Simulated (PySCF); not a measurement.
# UB3LYP/3-21G run of C3H6Si (SMILES C=C[C][SiH3])

What is the vertical ionisation energy of C3H6Si at UB3LYP/3-21G? Input form: a Python script.

The results are computed with PySCF 2.14.0.

### Step 1. The molecule

C3H6Si has 10 atoms, charge 0, and is taken as a triplet. As SMILES, `C=C[C][SiH3]`. The shape is that of a GFN2-xTB optimisation.

Bond lengths: C1–C2 1.372 Å, C2–C3 1.352 Å, C3–Si4 1.819 Å, C1–H5 1.076 Å, C1–H6 1.075 Å, C2–H7 1.095 Å, Si4–H8 1.470 Å, Si4–H9 1.466 Å, Si4–H10 1.469 Å. Some angles: C1–C2–C3 125.8°, C2–C3–Si4 156.2°, C1–C2–H7 116.6°, C3–C2–H7 117.6°, C2–C1–H5 120.8°, C2–C1–H6 121.5°, C3–Si4–H8 110.5°, C3–Si4–H9 108.3°, C3–Si4–H10 110.2°, H5–C1–H6 117.8°.

### Step 2. The energy at UB3LYP/3-21G

File job.py:

```python
from pyscf import gto, dft

mol = gto.M(
    atom='''
C      0.252826     4.216584    -0.060377
C      0.824601     1.792897    -0.781288
C     -0.194245    -0.335861     0.195133
Si    -0.678261    -3.722968     0.533394
H     -1.113805     4.572041     1.401685
H      1.146440     5.820016    -0.929915
H      2.232957     1.579528    -2.281580
H     -1.490370    -4.836830    -1.878255
H     -2.649755    -4.134588     2.436556
H      1.669592    -4.950780     1.364647
''',
    basis='3-21g',
    unit='bohr',
    max_memory=1860,
    verbose=3,
    spin=2,
)

mf = dft.UKS(mol, xc='b3lyp')
mf.conv_tol = 1e-10
mf.grids.level = 4
mf.kernel()
if not mf.converged:
    mf = mf.newton().run(mf.mo_coeff, mf.mo_occ)

energy = mf.e_tot
print(f'total energy: {energy:.8f} hartree')
```

Started as:

```console
$ OMP_NUM_THREADS=1 python job.py
```

What it wrote:

```text
WARN: HOMO -0.193634133935624 >= LUMO -0.196252283978508

converged SCF energy = -405.113839311699  <S^2> = 2.0379902  2S+1 = 3.0252208
total energy: -405.11383931 hartree
```

Run time: 15 s. Hardware: 1 thread of Arm Neoverse V1, shared host; peak memory 0.31 GiB.

### Step 3. The doublet cation at the same level

File input.py:

```python
from pyscf import gto, dft

system = gto.Mole()
system.atom = [
    ('C', (0.133790, 2.231320, -0.031950)),
    ('C', (0.436360, 0.948760, -0.413440)),
    ('C', (-0.102790, -0.177730, 0.103260)),
    ('Si', (-0.358920, -1.970110, 0.282260)),
    ('H', (-0.589400, 2.419420, 0.741740)),
    ('H', (0.606670, 3.079820, -0.492090)),
    ('H', (1.181630, 0.835850, -1.207360)),
    ('H', (-0.788670, -2.559540, -0.993930)),
    ('H', (-1.402190, -2.187930, 1.289370)),
    ('H', (0.883510, -2.619840, 0.722140)),
]
system.charge = 1
system.verbose = 3
system.spin = 1
system.basis = '3-21g'
system.max_memory = 1860
system.build()

mf = dft.UKS(system)
mf.xc = 'b3lyp'
mf.grids.level = 4
mf.conv_tol = 1e-10
mf.kernel()
if not mf.converged:
    mf = mf.newton().run(mf.mo_coeff, mf.mo_occ)

e_tot = mf.e_tot
print('Final energy', e_tot)
```

Started as:

```console
$ OMP_NUM_THREADS=1 python input.py
```

What it wrote:

```text
converged SCF energy = -404.806357838651  <S^2> = 0.77251911  2S+1 = 2.0223937
Final energy -404.8063578386515
```

It took 22 s on 1 thread of Arm Neoverse V1, shared host; peak memory 0.32 GiB.

### Step 4. Results

At UB3LYP/3-21G:

```
                                          quantity          value
                      triplet C3H6Si: total energy  -405.11384 Eh
                     triplet C3H6Si: dipole moment         0.62 D
triplet C3H6Si: HOMO energy (highest over α and β)       -5.52 eV
 triplet C3H6Si: LUMO energy (lowest over α and β)       -2.09 eV
                              triplet C3H6Si: ⟨S²⟩          2.038
                      doublet cation: total energy  -404.80636 Eh
doublet cation: HOMO energy (highest over α and β)      -11.99 eV
 doublet cation: LUMO energy (lowest over α and β)      -10.62 eV
                              doublet cation: ⟨S²⟩          0.773
vertical ionisation energy (to the doublet cation)       8.367 eV
```

**Reading.** The vertical ionisation energy comes to 8.37 eV (193 kcal/mol). Mulliken charges (triplet C3H6Si) run from -0.34 on C1 to +0.72 on Si4. Mulliken charges (doublet cation) run from -0.36 on C2 to +0.80 on Si4.
